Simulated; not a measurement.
# In2P3: a trial structure relaxed

Aim: relax In2P3 from this start, tetradymite type (R-3m, No. 166), and see where it ends.

Program: an electronic-structure code. Level of theory: DFT PBE, scalar-relativistic, plane waves, PAW. These are calculated values, not measurements.

## (1) The starting structure

Symmetry: R-3m, No. 166, trigonal system. Conventional cell: a = 3.699 Å, b = 3.699 Å, c = 25.717 Å, α = 90.00°, β = 90.00°, γ = 120.00°. Around In (site symmetry 3m) lie 6 P at 2.59 to 2.74 Å. P (site symmetry -3m) is surrounded by 6 In at 2.74 Å. P (site symmetry 3m) is surrounded by 3 In at 2.59 Å.

Structure file:

```cif
data_structure
_symmetry_space_group_name_H-M 'R-3m:H'
_symmetry_Int_Tables_number 166
_cell_length_a 3.6986
_cell_length_b 3.6986
_cell_length_c 25.7174
_cell_angle_alpha 90.000
_cell_angle_beta 90.000
_cell_angle_gamma 120.000
_cell_volume 304.67
loop_
_atom_site_label
_atom_site_type_symbol
_atom_site_symmetry_multiplicity
_atom_site_Wyckoff_symbol
_atom_site_fract_x
_atom_site_fract_y
_atom_site_fract_z
_atom_site_occupancy
In1 In 6 c 0.33333 0.66667 0.06667 1
P1 P 3 a 0.00000 0.00000 0.00000 1
P2 P 6 c 0.00000 0.00000 0.20950 1
```

This is candidate A: tetradymite type (R-3m, No. 166).

## (2) Quick check of gap, pressure and forces (candidate A)

Contents of input.yaml:

```yaml
crystal:
  lattice:
    - [1.8493078478, 1.0676983837, 8.5724799461]
    - [-1.8493078478, 1.0676983837, 8.5724799461]
    - [0.0, -2.1353967674, 8.5724799461]
  atoms:
    - { symbol: In, position: [0.4, 0.4, 0.4] }
    - { symbol: In, position: [0.6, 0.6, 0.6] }
    - { symbol: P, position: [0.0, 0.0, 0.0] }
    - { symbol: P, position: [0.2095, 0.2095, 0.2095] }
    - { symbol: P, position: [0.7905, 0.7905, 0.7905] }
basis:
  ecutwfc: 420
kpoints:
  mp_grid: { grid: [6, 6, 6] }
hamiltonian:
  xc: pbe
scf:
  occupations: { method: gaussian, width: 0.1 }
  lower_state_search: "off"
output:
  forces: true
  stress: true
  eigenvalues: true
```

Run with:

```bash
> dft run input.yaml --threads 1 --pin off --max-ram 2560MiB --backend cpu --events-out ev --progress --plain --runs-dir out
```

The program printed (excerpt; [...] marks lines left out):

```text
[...]
SCF converged after 8 iterations
Free energy (F): -13460.884791 eV
[...]
E sigma→0 (E₀):  -13460.879092 eV
Entropy (-TS):   -0.011399 eV (-2.280 meV/atom)
Fermi energy:    8.952543 eV
[...]
--- Forces (eV/Å), atoms counted from 1 ---
  atom   1  In    -0.00000000    -0.00000000    -0.13025912
  atom   2  In     0.00000000     0.00000000     0.13025912
  atom   3  P      0.00000000     0.00000000     0.00000000
  atom   4  P      0.00000000    -0.00000000    -1.42003432
  atom   5  P      0.00000000     0.00000000     1.42003432
[...]
--- Stress (GPa, compression-positive) ---
        6.537631       0.000000       0.000000
        0.000000       6.537631       0.000000
        0.000000       0.000000      -0.677771
  P = ⅓ Tr σ = 4.1325 GPa (41.325 kbar)
--- Band table (eV; the first three rows and the last of 32) ---
  k-point 0: bands = ["-5.3088", "-5.3088", "-5.2852", "-5.2852", "-5.2209", "-5.2155", "-5.1543", "-5.1543", "-5.1269", "-5.1269", "-3.5476", "-1.8795", "-1.7897", "4.1109", "4.9858", "9.1691", "9.1691", "9.2317", "9.2317", "10.0669", "10.0669", "10.2844", "12.0251", "12.9835", [...]
[...]
```

It took 5.8 s on 1 thread of Intel Xeon Platinum 8259CL at 2.50GHz (Skylake/Cascade Lake), shared host; peak memory 0.44 GiB.

Read-out: pressure 4.1 GPa, largest force 1.42 eV/Å, gap on this mesh none (metal). Stress or forces are large, so a loose relaxation on a coarse mesh comes first.

[end of part 1 of 3]
